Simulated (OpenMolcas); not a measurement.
# doublet [GeH2Cl2]− at 6 levels

Wanted: a comparison of 6 runs (UB3LYP/6-31G*, UB3LYP/def2-SVPD, UM06-L/def2-SVPD, UPBE/def2-SVPD, UTPSS/def2-SVPD, ROMP2/def2-SVPD) of doublet [GeH2Cl2]−. 

The results are computed with OpenMolcas 26.06.

## Step 1: Starting point

[GeH2Cl2]− has 5 atoms, charge -1, and is taken as a doublet. As SMILES of the parent species, `[Cl][GeH2][Cl]`. Geometry: relaxed at PBE0-D4/def2-TZVP. That shape belongs to the parent species and isn't relaxed for this state.

Bond lengths: Cl1–Ge2 2.140 Å, Ge2–Cl3 2.140 Å, Ge2–H4 1.528 Å, Ge2–H5 1.528 Å. Angles: Cl1–Ge2–Cl3 108.2°, Cl1–Ge2–H4 108.2°, Cl1–Ge2–H5 108.2°, Cl3–Ge2–H4 108.2°, Cl3–Ge2–H5 108.2°, H4–Ge2–H5 115.8°.

## Step 2: A single-point energy at UB3LYP/6-31G(d) (Cartesian functions) (run 1)

calc.inp

```
* Cl2GeH2 Kohn-Sham DFT
&GATEWAY
BasLib=$CurrDir
Coord
5
angstrom
Cl      -1.771500      -0.157700       0.977200
Ge       0.027400       0.080300      -0.156400
Cl       1.579400      -1.030200       0.811000
H       -0.198900      -0.525000      -1.541400
H        0.413600       1.558900      -0.131900
Basis=6-31Gs
Group=NoSym
&SEWARD
GridInput
Grid=UltraFine
End of Grid
&SCF
UHF
Charge=-1
Spin=2
KSDFT=B3LYP
Thresholds=1e-10 1e-07 1e-07 1e-05
PrOrbitals=1 2
```

The basis set 6-31G* is read from a file made from the Basis Set Exchange's data (not shown).

Launch:

```bash
$ export MOLCAS_MEM=1860
$ pymolcas calc.inp > calc.log
```

The program printed:

```text
--- Start Module: gateway ---
[...]
--- Stop Module: gateway /rc=_RC_ALL_IS_WELL_ ---
--- Start Module: seward ---
[...]
      Basis functions           77
--- Stop Module: seward /rc=_RC_ALL_IS_WELL_ ---
[...]
--- Start Module: scf ---
[...]
       Convergence after  21 Iterations
[...]
::    Total KS-DFT energy                           -2998.3961886513
[...]
      Total spin, S                                     0.5005243188
[...]
      Total electronic charge=   69.000000
      Total            charge=   -1.000000
[...]
      Dipole Moment (debye):
      Origin of the operator (angstrom)=   -0.0307   -0.2369    0.3378
                   X=  6.4151E-02               Y=  3.5080E-01               Z= -5.4677E-01           Total=  6.5278E-01
      Center of Charge (angstrom)
[...]
--- Stop Module: scf /rc=_RC_ALL_IS_WELL_ ---
[...]
```

Run time: 19 s. Hardware: 1 thread of Intel Xeon 6975P-C (Granite Rapids), shared host; peak memory 0.44 GiB.

## Step 3: A single-point energy at UB3LYP/def2-SVPD (run 2)

geom.xyz

```xyz
5

Cl    -1.771500    -0.157700     0.977200
Ge     0.027400     0.080300    -0.156400
Cl     1.579400    -1.030200     0.811000
H     -0.198900    -0.525000    -1.541400
H      0.413600     1.558900    -0.131900
```

calc.input

```
>>> EXPORT MOLCAS_PRINT=2
&GATEWAY
BASLIB = $CurrDir
COORD = geom.xyz
BASIS = def2-SVPD
GROUP = NoSym
&SEWARD
GRIDINPUT
Grid=UltraFine
End of Grid
&SCF
UHF
CHARGE = -1
SPIN = 2
KSDFT = B3LYP
THRESHOLDS = 1e-10 1e-07 1e-07 1e-05
PRORBITALS = 1 1
```

The basis set def2-SVPD is read from a file made from the Basis Set Exchange's data (not shown).

Launch:

```bash
$ export MOLCAS_MEM=1860
$ pymolcas calc.input > calc.log
```

The program printed:

```text
--- Start Module: gateway ---
[...]
--- Stop Module: gateway /rc=_RC_ALL_IS_WELL_ ---
--- Start Module: seward ---
[...]
      Basis functions          108
--- Stop Module: seward /rc=_RC_ALL_IS_WELL_ ---
[...]
--- Start Module: scf ---
[...]
       Convergence after  21 Iterations
[...]
::    Total KS-DFT energy                           -2998.2000803598
[...]
      Total spin, S                                     0.5005052848
[...]
      Total electronic charge=   69.000000
      Total            charge=   -1.000000
[...]
      Dipole Moment (debye):
      Origin of the operator (angstrom)=   -0.0307   -0.2369    0.3378
                   X= -1.1958E-01               Y= -6.5275E-01               Z=  1.0168E+00           Total=  1.2142E+00
      Center of Charge (angstrom)
[...]
--- Stop Module: scf /rc=_RC_ALL_IS_WELL_ ---
[...]
```

Wall time 41 s (1 thread of Intel Xeon 6975P-C (Granite Rapids), shared host); peak memory 0.63 GiB.

Runs 3 to 4 aren't shown in full; the table further down has their settings and results.

## Step 4: The energy at UTPSS/def2-SVPD (run 5)

job.input

```
>>> EXPORT MOLCAS_PRINT=2

&gateway
  baslib=$CurrDir
  coord
  5
  bohr
  Cl    -3.34764983    -0.29800981     1.84664037
  Ge     0.05177850     0.15174501    -0.29555317
  Cl     2.98463344    -1.94679585     1.53256789
  H     -0.37586653    -0.99210622    -2.91282385
  H      0.78159073     2.94589406    -0.24925488
  basis=def2-SVPD
  group=NoSym

&seward
  gridinput
  Grid=UltraFine
  End of Grid

&scf
  uhf
  charge=-1
  spin=2
  ksdft=2
  1.0 MGGA_X_TPSS
  1.0 MGGA_C_TPSS
  thresholds=1e-10 1e-07 1e-07 1e-05
  prorbitals=1 2
```

The basis set def2-SVPD is read from a file made from the Basis Set Exchange's data (not shown).

Launch:

```bash
$ export MOLCAS_MEM=1860
$ pymolcas job.input > job.log
```

The program printed:

```text
--- Start Module: gateway ---
[...]
--- Stop Module: gateway /rc=_RC_ALL_IS_WELL_ ---
--- Start Module: seward ---
[...]
      Basis functions          108
--- Stop Module: seward /rc=_RC_ALL_IS_WELL_ ---
[...]
--- Start Module: scf ---
[...]
       Convergence after  20 Iterations
[...]
::    Total KS-DFT energy                           -2998.1462813256
[...]
      Total spin, S                                     0.5005093083
[...]
      Total electronic charge=   69.000000
      Total            charge=   -1.000000
[...]
      Dipole Moment (debye):
      Origin of the operator (angstrom)=   -0.0307   -0.2369    0.3378
                   X= -1.5209E-01               Y= -8.3042E-01               Z=  1.2936E+00           Total=  1.5447E+00
      Center of Charge (angstrom)
[...]
--- Stop Module: scf /rc=_RC_ALL_IS_WELL_ ---
[...]
```

Run time: 53 s. Hardware: 1 thread of Intel Xeon 6975P-C (Granite Rapids), shared host; peak memory 0.63 GiB.

## Step 5: The energy at ROMP2/def2-SVPD (run 6)

coord.xyz

```xyz
5

Cl    -1.771500    -0.157700     0.977200
Ge     0.027400     0.080300    -0.156400
Cl     1.579400    -1.030200     0.811000
H     -0.198900    -0.525000    -1.541400
H      0.413600     1.558900    -0.131900
```

mol.input

```
* Cl2GeH2 ROMP2
&GATEWAY
BasLib=$CurrDir
Coord=coord.xyz
Basis=def2-SVPD
Group=NoSym
&SEWARD
&SCF
UHF
Charge=-1
Spin=2
Thresholds=1e-10 1e-07 1e-07 1e-05
PrOrbitals=1 2
&RASSCF
FileOrb=$Project.UnaOrb
Spin=2
Nactel=1 0 0
Inactive=34
Ras2=1
OutOrbitals=Canonical
OrbListing=Nothing
&CASPT2
IPEA=0.0
Frozen=19
```

The basis set def2-SVPD is read from a file made from the Basis Set Exchange's data (not shown).

Launch:

```bash
$ export MOLCAS_MEM=1860
$ pymolcas mol.input > mol.log
```

The program printed:

```text
--- Start Module: gateway ---
[...]
--- Stop Module: gateway /rc=_RC_ALL_IS_WELL_ ---
[...]
      Basis functions          108
[...]
       Convergence after  25 Iterations
[...]
::    Total SCF energy                              -2995.0163898609
[...]
      Total spin, S                                     0.5013110774
[...]
--- Start Module: rasscf ---
[...]
      Number of active orbitals                  1
[...]
      Spin quantum number                      0.5
[...]
      Active orbitals                            1
[...]
      Number of CSFs                             1
[...]
      Number of root(s) required                 1
[...]
      Convergence after 16 iterations
[...]
      printout of CI-coefficients larger than  0.05 for root  1
      energy=   -2995.015792
      conf/sym  1     Coeff  Weight
             1  u   1.00000 1.00000
      Natural orbitals and occupation numbers for root  1
      sym 1:   1.000000
      ************************************************************************************************************************
      *                                                    Final results                                                     *
[...]
::    RASSCF root number  1 Total energy:  -2995.01579196
[...]
      Total electronic charge=   69.000000
      Total            charge=   -1.000000
[...]
      Dipole Moment (debye):
      Origin of the operator (angstrom)=   -0.0307   -0.2369    0.3378
                   X= -5.7517E-01               Y= -3.1417E+00               Z=  4.8947E+00           Total=  5.8446E+00
      Center of Charge (angstrom)
[...]
--- Stop Module: rasscf /rc=_RC_ALL_IS_WELL_ ---
[...]
--- Start Module: caspt2 ---
[...]
 ###    WARNING: User changed nr of frozen orbitals.                         ###
 ###############################################################################
[...]
      E2 (Variational):          -0.5413173387
      Total energy:           -2995.5571093010
[...]
      Reference weight:           0.83761
[...]
::    CASPT2 Root  1     Total energy:  -2995.55710930
[...]
--- Stop Module: caspt2 /rc=_RC_ALL_IS_WELL_ ---
[...]
```

Run time: 27 s. Hardware: 1 thread of Intel Xeon 6975P-C (Granite Rapids), shared host; peak memory 0.63 GiB.

## Step 6: Overview of the runs

```
run                                level  Cartesian functions  integration grid   energy (Eh)  HOMO energy (eV)  LUMO energy (eV)   ⟨S²⟩  wall time
  1  UB3LYP/6-31G* (Cartesian functions)                  yes         UltraFine  -2998.396189              3.25              4.85  0.751       19 s
  2                     UB3LYP/def2-SVPD                   no         UltraFine  -2998.200080              2.27              3.69  0.751       41 s
  3                     UM06-L/def2-SVPD                   no         UltraFine  -2998.062913              3.04              3.56  0.751       61 s
  4                       UPBE/def2-SVPD                   no         UltraFine  -2997.429887              2.66              3.18  0.751       39 s
  5                      UTPSS/def2-SVPD                   no         UltraFine  -2998.146281              2.74              3.27  0.751       53 s
  6                      ROMP2/def2-SVPD                   no                 –  -2995.557109                 –                 –      –       27 s
```

## Step 7: Results

| quantity | value |
| --- | --- |
| run 6: total energy | -2995.55711 Eh |

In words: Totals of different functionals can't be ranked against each other. In runs 1, 2, 3, 4, 5 the HOMO lies above zero, so the outermost electron may be held by the basis alone. All runs together took 4 min, the longest 61 s.
